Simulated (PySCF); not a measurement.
# C4H6AsBO: a tour of settings

Which settings matter for C4H6AsBO (`[AsH2]Bc1ccco1`)?

Computed with PySCF 2.14.0, with density-fitted response routines of our own, on a single molecule in the gas phase. Atoms count from 0, in the outputs and in this text.

## Step 1: The molecule as given

13 atoms, charge 0, multiplicity 1; geometry from: GFN2-xTB.

Bonds of the start (Å): As0–B1 1.99, B1–C2 1.52, C2–C3 1.38, C3–C4 1.41, C4–C5 1.37, C5–O6 1.33, O6–C2 1.37, As0–H7 1.50, As0–H8 1.50, B1–H9 1.17, C3–H10 1.07, C4–H11 1.07, C5–H12 1.07.

## Step 2: TDDFT and polarisability: B3LYP/def2-SVPD

The job: settings as JSON, then the geometry in Å.

```
{"job": {"kind": "uv", "xc": "B3LYP", "basis": "def2-SVPD", "nstates": 12, "ntriplets": 5, "tda": true}, "charge": 0, "multiplicity": 1}
As    -2.752815     0.720874     0.448772
B     -1.485556    -0.471963    -0.524853
C     -0.004074    -0.178602    -0.325232
C      1.166255    -0.740762    -0.801662
C      2.234928    -0.008493    -0.256589
C      1.659635     0.960477     0.518430
O      0.335330     0.867700     0.488551
H     -2.161568     0.473054     1.801302
H     -3.802490    -0.326130     0.699331
H     -1.802476    -1.286261    -1.305658
H      1.233777    -1.580756    -1.464220
H      3.282592    -0.170709    -0.409839
H      2.092075     1.742057     1.113938
```

Level: TDA B3LYP/def2-SVPD, vertical, gas phase, core orbitals frozen in the response.

Command:

```bash
$ OMP_NUM_THREADS=1 python probes_run.py task.json out
```

This one command runs all jobs of the session in turn.

What it wrote:

```text
coarse grid: 53248 points
cycle   1  E = -2491.5005623976  dE =  3.619e-01  |g| = 4.818e-01  |ddm| = 7.937e+00
cycle   2  E = -2491.4502909136  dE =  5.027e-02  |g| = 6.957e-01  |ddm| = 1.837e+00
cycle   3  E = -2491.5457020823  dE = -9.541e-02  |g| = 1.542e-01  |ddm| = 9.947e-01
cycle   4  E = -2491.5502151966  dE = -4.513e-03  |g| = 5.188e-02  |ddm| = 2.955e-01
cycle   5  E = -2491.5508732456  dE = -6.580e-04  |g| = 1.525e-02  |ddm| = 1.309e-01
cycle   6  E = -2491.5509305692  dE = -5.732e-05  |g| = 5.238e-03  |ddm| = 4.356e-02
cycle   7  E = -2491.5509376380  dE = -7.069e-06  |g| = 1.465e-03  |ddm| = 1.168e-02
final grid: 112560 points
cycle   8  E = -2491.5509511660  dE =  1.520e-06  |g| = 2.767e-03  |ddm| = 1.300e-02
cycle   9  E = -2491.5509447538  dE =  6.412e-06  |g| = 5.540e-03  |ddm| = 1.374e-02
cycle  10  E = -2491.5509532979  dE = -8.544e-06  |g| = 1.741e-04  |ddm| = 9.111e-03
cycle  11  E = -2491.5509533050  dE = -7.148e-09  |g| = 3.895e-05  |ddm| = 2.754e-04
cycle  12  E = -2491.5509533053  dE = -2.597e-10  |g| = 1.410e-05  |ddm| = 7.773e-05
converged SCF energy = -2491.5509533053

Static polarisability (au): isotropic 101.257, principal 66.371 94.186 143.214

Singlet excitations
state   eV       nm        f      main configurations
  1   3.9665    312.6   0.15650   H->L 0.79, H-1->L 0.17
  2   4.9492    250.5   0.37258   H-1->L 0.65, H->L 0.17
  3   5.6291    220.3   0.05428   H-2->L 0.60, H-3->L 0.27
  4   5.7344    216.2   0.04258   H-3->L 0.57, H-2->L 0.24, H-1->L 0.09
  5   6.0030    206.5   0.00353   H-4->L 0.89
  6   6.1139    202.8   0.04040   H->L+1 0.77, H->L+2 0.15
  7   6.4037    193.6   0.05649   H->L+2 0.47, H->L+3 0.33, H-1->L+1 0.09
  8   6.6364    186.8   0.03651   H->L+3 0.50, H-1->L+1 0.14, H->L+2 0.14
  9   6.7400    184.0   0.04932   H->L+4 0.42, H-1->L+2 0.26, H-1->L+1 0.14
 10   6.8669    180.6   0.00854   H-5->L 0.73, H-1->L+1 0.08
 11   6.9123    179.4   0.01368   H-1->L+1 0.40, H->L+4 0.27, H-5->L 0.18
 12   6.9833    177.5   0.04899   H->L+5 0.82

Triplet excitations (Tamm-Dancoff, eV): 2.9866 3.5237 4.5361 5.1840 5.3378
```

Run time: 50 s. Hardware: 1 thread of Arm Neoverse N1, shared host; peak memory 0.8 GiB.

The orbitals next to the gap, with their largest atomic shares:

| orbital | eV | atoms |
| --- | --- | --- |
| HOMO−3 | -8.84 | As0 41 %, B1 22 %, H8 12 % |
| HOMO−2 | -8.34 | C3 28 %, C4 27 %, O6 24 % |
| HOMO−1 | -7.36 | As0 24 %, C2 18 %, B1 17 % |
| HOMO | -6.68 | As0 39 %, C2 13 %, C5 11 % |
| LUMO | -2.19 | B1 32 %, C3 13 %, C2 11 % |
| LUMO+1 | 0.19 | B1 24 %, As0 18 %, C5 10 % |
| LUMO+2 | 0.39 | C4 18 %, B1 17 %, C5 16 % |

With each of the 12 states as a Gaussian band of 0.4 eV half-width at 1/e, the curve within the window shown has maxima at 312 nm (ε 6,400), 250 nm (ε 15,000), 185 nm (ε 6,900) L/(mol cm). Beyond the last state computed it falls off for lack of states. The curve at chosen wavelengths:

nm, ε (L/mol/cm) and a bar:
```
      170       1924 ###
      178       5480 ##########
      186       6850 #############
      194       5843 ###########
      202       4843 #########
      210       4806 #########
      218       5061 #########
      225       5634 ##########
      233       8316 ################
      241      12714 #########################
      249      15234 ##############################
      257      13703 ###########################
      265       9701 ###################
      273       6062 ###########
      281       4297 #######
      289       4310 #######
      297       5219 #########
      305       6096 ###########
      313       6367 ############
      320       6001 ###########
      328       5070 #########
      336       3896 #######
      344       2759 ####
      352       1822 ##
      360       1134 #
      368        671
```

Further results of this job:

| property | computed |
| --- | --- |
| dipole moment (D) | 2.62 |
| polarisability (Å³) | 15.00 |
| HOMO–LUMO gap (eV) | 4.50 |
| −ε(HOMO) (eV) | 6.68 |

## Step 3: Nuclear shieldings: OLYP/pcSseg-0

The job, as its differences from that of step 2:

```diff
@@ -1,2 +1,2 @@
-{"job": {"kind": "uv", "xc": "B3LYP", "basis": "def2-SVPD", "nstates": 12, "ntriplets": 5, "tda": true}, "charge": 0, "multiplicity": 1}
+{"job": {"kind": "nmr", "xc": "OLYP", "basis": "pcSseg-0", "pop": true}, "charge": 0, "multiplicity": 1}
 As    -2.752815     0.720874     0.448772
```

Level: GIAO OLYP/pcSseg-0 NMR shielding, non-relativistic, gas phase.

What it wrote:

```text
coarse grid: 53248 points
cycle   1  E = -2489.3285079886  dE = -2.985e-01  |g| = 4.297e-01  |ddm| = 4.009e+00
cycle   2  E = -2489.2382693753  dE =  9.024e-02  |g| = 7.749e-01  |ddm| = 1.360e+00
cycle   3  E = -2489.3679456655  dE = -1.297e-01  |g| = 1.728e-01  |ddm| = 8.398e-01
cycle   4  E = -2489.3736555622  dE = -5.710e-03  |g| = 8.131e-02  |ddm| = 2.694e-01
cycle   5  E = -2489.3753702918  dE = -1.715e-03  |g| = 2.304e-02  |ddm| = 1.160e-01
cycle   6  E = -2489.3755237105  dE = -1.534e-04  |g| = 5.942e-03  |ddm| = 3.635e-02
cycle   7  E = -2489.3755300925  dE = -6.382e-06  |g| = 3.543e-03  |ddm| = 1.079e-02
cycle   8  E = -2489.3755340135  dE = -3.921e-06  |g| = 4.608e-04  |ddm| = 5.138e-03
final grid: 112560 points
cycle   9  E = -2489.3755557101  dE =  7.714e-08  |g| = 7.882e-04  |ddm| = 2.441e-03
cycle  10  E = -2489.3755552554  dE =  4.547e-07  |g| = 1.601e-03  |ddm| = 2.773e-03
cycle  11  E = -2489.3755558678  dE = -6.123e-07  |g| = 2.372e-04  |ddm| = 1.698e-03
cycle  12  E = -2489.3755558826  dE = -1.481e-08  |g| = 3.327e-05  |ddm| = 3.029e-04
cycle  13  E = -2489.3755558830  dE = -4.093e-10  |g| = 1.055e-05  |ddm| = 6.789e-05
converged SCF energy = -2489.3755558830

GIAO shielding tensors (ppm)
atom      isotropic    diamagn.    paramagn.     s11        s22        s33       span
  0 As    1858.760    2869.142   -1010.382   1762.610   1842.948   1970.723    208.114
  1 B       25.666     191.927    -166.262    -75.147     26.536    125.608    200.755
  2 C       17.035     262.895    -245.860    -65.260     20.868     95.497    160.757
  3 C       57.094     259.562    -202.467    -18.405     34.492    155.196    173.601
  4 C       70.595     265.312    -194.717     -8.778     60.264    160.300    169.078
  5 C       33.386     257.208    -223.822    -45.941     40.105    105.995    151.937
  6 O        6.585     407.589    -401.003   -175.019    -57.583    252.358    427.377
  7 H       29.753      29.621       0.133     21.913     26.904     40.444     18.531
  8 H       30.306      29.873       0.433     23.236     25.143     42.540     19.304
  9 H       24.671      30.323      -5.651     18.472     26.514     29.028     10.556
 10 H       26.252      31.173      -4.921     24.577     26.720     27.459      2.882
 11 H       26.781      29.985      -3.204     25.328     26.828     28.187      2.859
 12 H       25.620      29.381      -3.762     23.369     25.889     27.600      4.231
```

Run time: 22 s. Hardware: 1 thread of Arm Neoverse N1, shared host; peak memory 0.62 GiB.

Shifts follow as δ = σ(reference) − σ, with reference shieldings (ppm) from runs at the same level and on the same kind of geometry: ¹H TMS 33.33, ¹³C TMS 190.0, ¹⁷O H2O 332.2. The references are single molecules in the gas phase, so shifts against H2O, NH3, PH3, H3PO4 or CFCl3 are not on the usual liquid scales and can be off by tens of ppm. Atoms listed in one row are averaged.

| atoms | environment | σ (ppm) | δ (ppm) |
| --- | --- | --- | --- |
| C2 | substituted aromatic carbon next to the ring oxygen | 17.0 | 173.0 |
| C5 | aromatic CH next to the ring oxygen | 33.4 | 156.6 |
| C3 | aromatic CH | 57.1 | 132.9 |
| C4 | aromatic CH | 70.6 | 119.4 |
| H9 | hydrogen on a boron bonded to C, As | 24.67 | 8.66 |
| H12 | hydrogen on an aromatic CH next to the ring oxygen | 25.62 | 7.71 |
| H10 | hydrogen on an aromatic CH | 26.25 | 7.08 |
| H11 | hydrogen on an aromatic CH | 26.78 | 6.55 |
| H7, H8 | hydrogen on an arsenic bonded to B | 30.03 | 3.30 |
| As0 | arsenic bonded to B, 2 H | 1859 | – |
| B1 | boron bonded to C, As, H | 25.7 | – |
| O6 | aromatic ring oxygen | 6.6 | 325.7 |

The run also stored atomic charges by several schemes (e):

| atoms | Mulliken | IAO | Hirshfeld | ESP fit |
| --- | --- | --- | --- | --- |
| As0 | -0.11 | 0.11 | 0.08 | -0.29 |
| B1 | 0.17 | -0.13 | 0.03 | 0.24 |
| C2 | 0.01 | 0.02 | -0.04 | 0.03 |
| C3 | -0.19 | -0.15 | -0.05 | -0.21 |
| C4 | -0.26 | -0.21 | -0.07 | -0.19 |
| C5 | 0.17 | 0.03 | 0.03 | 0.03 |
| O6 | -0.59 | -0.19 | -0.03 | -0.14 |

Mayer bond orders: As0–B1 1.11, B1–C2 1.02, C2–C3 1.51, C3–C4 1.39, C4–C5 1.56, C5–O6 0.97, O6–C2 0.81.

Ring of atoms C2, C3, C4, C5, O6: NICS(0) -10.0, NICS(1) -10.7, NICS(1)zz -23.9 ppm (means of both faces).

(Continued in part 2 of 2.)
